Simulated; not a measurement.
# A two-dimensional sheet of GaN of the honeycomb type: buckling against lattice constant

Program: an electronic-structure code. Level of theory: DFT r2SCAN, scalar-relativistic, plane waves, PAW. These are calculated values, not measurements.

## (1) The system as given

The structure is trigonal, space group P3m1 (No. 156). The conventional cell has a = 3.275 Å, b = 3.275 Å, c = 28.000 Å, α = 90.00°, β = 90.00°, γ = 120.00°. Around Ga (site symmetry 3m) lie 3 N at 1.93 Å. N (site symmetry 3m) is surrounded by 3 Ga at 1.93 Å.

Coordinates:

```
CELL_PARAMETERS angstrom
3.27532 0.00000 0.00000
-1.63766 2.83651 0.00000
0.00000 0.00000 28.00000
ATOMIC_POSITIONS crystal
Ga 0.33333 0.66667 0.50689
N 0.66667 0.33333 0.49311
```

## (5) Setting up the map

Atoms count from 1 in the order of the input.

The lattice constant and the buckling of a sheet are varied, nothing relaxed.

The axes are (1) lattice constant a of the sheet (both vectors scaled alike): 8 values from 2.943 to 3.372 Å; (2) buckling: height of Ga1 above N2: 8 values from 0.000 to 1.000 Å.

Nothing else is relaxed. Points are written as (first, second).

(The set-up runs are not shown.)

## (6) Point (3.065 Å, 0.571 Å)

Along c the cell is not periodic, so the sheet has no images above or below.

input.yaml

```yaml
crystal:
  lattice:
    - [3.065, 0.0, 0.0]
    - [-1.5325, 2.6543678626, 0.0]
    - [0.0, 0.0, 28.0]
  atoms:
    - { symbol: Ga, position: [0.3333333333, 0.6666666667, 0.5101964286] }
    - { symbol: "N", position: [0.6666666667, 0.3333333333, 0.4898035714] }
  periodic: [true, true, false]
basis:
  ecutwfc: 500
kpoints:
  mp_grid: { grid: [9, 9, 1] }
hamiltonian:
  xc: r2scan
scf:
  occupations: { method: gaussian, width: 0.02 }
output:
  forces: true
  stress: true
  eigenvalues: true
```

On the command line:

```bash
$ dft run input.yaml --threads 1 --pin off --max-ram 3072MiB --backend cpu --events-out ev --progress --plain --runs-dir out
```

**Question.** How long does this run take on 1 thread of Arm Neoverse V1, shared host, and how much memory does it need?

About 13 s, with a peak of 0.85 GiB.
